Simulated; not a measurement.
# C2H5FMg: rigid torsion scan in Python

Wanted for C2H5FMg: a rigid torsion scan.

Computed with the Python package of the program. Level of theory: B3LYP+D3(BJ)/6-31G*.

**1. The system**

Bond lengths: C1–C2 1.465 Å, C2–Mg3 2.159 Å, Mg3–F4 1.999 Å, C1–H5 1.157 Å, C1–H6 1.161 Å, C1–H7 1.115 Å, C2–H8 1.135 Å, C2–H9 1.110 Å. Angles: C1–C2–Mg3 108.0°, C1–C2–H8 108.0°, C1–C2–H9 111.8°, Mg3–C2–H8 109.1°, Mg3–C2–H9 110.8°, H8–C2–H9 109.1°, C2–C1–H5 110.8°, C2–C1–H6 111.7°, C2–C1–H7 113.9°, H5–C1–H6 104.7°, H5–C1–H7 108.1°, H6–C1–H7 107.1°, C2–Mg3–F4 176.3°.

The script holds or builds the structure itself.

**2. The code**

File torsion.py:

```python
"""Rigid torsion scan of C2H5FMg."""

from dataclasses import dataclass
import warnings

import dft as az
from ase import Atoms


@dataclass(frozen=True)
class RunConfig:
    basis_set: str = "6-31G*"
    functional: str = "b3lyp"
    vdw: str = "d3bj"
    force_tol: float = 0.02


settings = RunConfig()


def main() -> None:
    warnings.simplefilter("ignore", az.DeckWarning)

    atoms = Atoms(["C", "C", "Mg", "F", "H", "H", "H", "H", "H"], positions=[
        (-0.3726, 1.0408, 0.0426),
        (-0.1332, -0.2618, 0.6695),
        (0.7801, -1.5516, -0.8019),
        (1.7407, -2.7146, -2.1136),
        (-1.0958, 0.938, -0.8551),
        (-0.905, 1.7752, 0.7677),
        (0.554, 1.5464, -0.3151),
        (0.5914, -0.1092, 1.5296),
        (-1.0712, -0.7094, 1.059),
    ])

    # start the scan from a relaxed geometry
    first = az.Crystal.molecule_from_ase(atoms).calculation()
    first = first.basis(gaussian=settings.basis_set).functional(settings.functional, dispersion=settings.vdw)
    first = first.relax(force_tolerance=settings.force_tol, max_steps=80)
    atoms.positions = first.run().report["positions_ang"]

    start = atoms.get_dihedral(2, 1, 0, 4)
    energies = {}
    for turn in range(0, 121, 20):
        turned = atoms.copy()
        turned.set_dihedral(2, 1, 0, 4, start + turn, indices=[0, 4, 5, 6])
        setup = (
            az.Crystal.molecule_from_ase(turned).calculation()
            .basis(gaussian=settings.basis_set)
            .functional(settings.functional, dispersion=settings.vdw)
        )
        energies[round((start + turn) % 360)] = setup.run().report["free_energy_ev"]
    floor = min(energies.values())
    print("dihedral Mg2-C1-C0-H4 (deg)   E - E(min) (kcal/mol)")
    for angle, e in sorted(energies.items()):
        print(f"{angle:8d} {23.060548 * (e - floor):14.3f}  " + "#" * int(30 * (e - floor) / max(max(energies.values()) - floor, 1e-9)))


if __name__ == "__main__":
    main()
```

**3. Launch**

Command:

```console
python torsion.py
```

Log:

```text
dihedral Mg2-C1-C0-H4 (deg)   E - E(min) (kcal/mol)
      60          0.000
      80          0.779  #######
     100          2.326  ######################
     120          3.096  ##############################
     140          2.309  ######################
     160          0.765  #######
     180          0.006
```

It took 37 s on 1 thread of Arm Neoverse V1, shared host; peak memory 0.22 GiB.

**4. Path of the relaxation of run 0**

The steps of the relaxation:

```
step  energy from step 1 (eV)  largest force component (eV/Å)
   1                   0.0000                          2.6435
   2                  -0.6139                          1.1630
   3                  -0.7116                          0.7566
   4                  -0.7398                          0.0549
   5                  -0.7401                          0.0036
```

Step 1 is the start.

Before: Bond lengths: C1–C2 1.465 Å, C2–Mg3 2.159 Å, Mg3–F4 1.999 Å, C1–H5 1.157 Å, C1–H6 1.161 Å, C1–H7 1.115 Å, C2–H8 1.135 Å, C2–H9 1.110 Å. Angles: C1–C2–Mg3 108.0°, C1–C2–H8 108.0°, C1–C2–H9 111.8°, Mg3–C2–H8 109.1°, Mg3–C2–H9 110.8°, H8–C2–H9 109.1°, C2–C1–H5 110.8°, C2–C1–H6 111.7°, C2–C1–H7 113.9°, H5–C1–H6 104.7°, H5–C1–H7 108.1°, H6–C1–H7 107.1°, C2–Mg3–F4 176.3°.

After: Bond lengths: C1–C2 1.540 Å, C2–Mg3 2.099 Å, Mg3–F4 1.750 Å, C1–H5 1.097 Å, C1–H6 1.100 Å, C1–H7 1.097 Å, C2–H8 1.099 Å, C2–H9 1.099 Å. Angles: C1–C2–Mg3 115.3°, C1–C2–H8 109.7°, C1–C2–H9 109.7°, Mg3–C2–H8 108.1°, Mg3–C2–H9 108.2°, H8–C2–H9 105.4°, C2–C1–H5 112.0°, C2–C1–H6 112.1°, C2–C1–H7 112.0°, H5–C1–H6 106.8°, H5–C1–H7 106.9°, H6–C1–H7 106.8°, C2–Mg3–F4 179.6°.

Run 0 is this relaxation; the runs after it count from 1.

**5. Run by run**

From the records of these 7 runs:

| run | turn (°) | energy from run 1 (eV) | SCF cycles | CPU time (s) |
| --- | --- | --- | --- | --- |
| 1 | 0 | 0.0000 | 17 | 2.3 |
| 2 | 20 | 0.0338 | 17 | 2.5 |
| 3 | 40 | 0.1009 | 17 | 2.4 |
| 4 | 60 | 0.1343 | 17 | 2.3 |
| 5 | 80 | 0.1001 | 17 | 2.4 |
| 6 | 100 | 0.0332 | 17 | 2.4 |
| 7 | 120 | 0.0003 | 17 | 2.3 |

**6. Results**

| quantity | value |
| --- | --- |
| runs compared | 7 |
| range of energy | 0.134 eV |
| lowest point, turn (°) | 0 |

In words: The lowest point lies at a turn of 0°, the highest 0.134 eV (13.0 kJ/mol) above it at 60°. The grid can miss the true lowest and highest points, and the rest of the molecule is held rigid. Run 0: The relaxation took 4 moves; the largest shift is 0.229 Å, of atom 4 (F). The scan is rigid and the energies are electronic, in a modest basis. With rigid groups the curve can differ much from the relaxed path, the start wasn't checked as a minimum of this torsion, and equivalent turns needn't return to the same energy. b3lyp holds the VWN-RPA fit, as in Gaussian; the form of ORCA and Turbomole is b3lyp5.
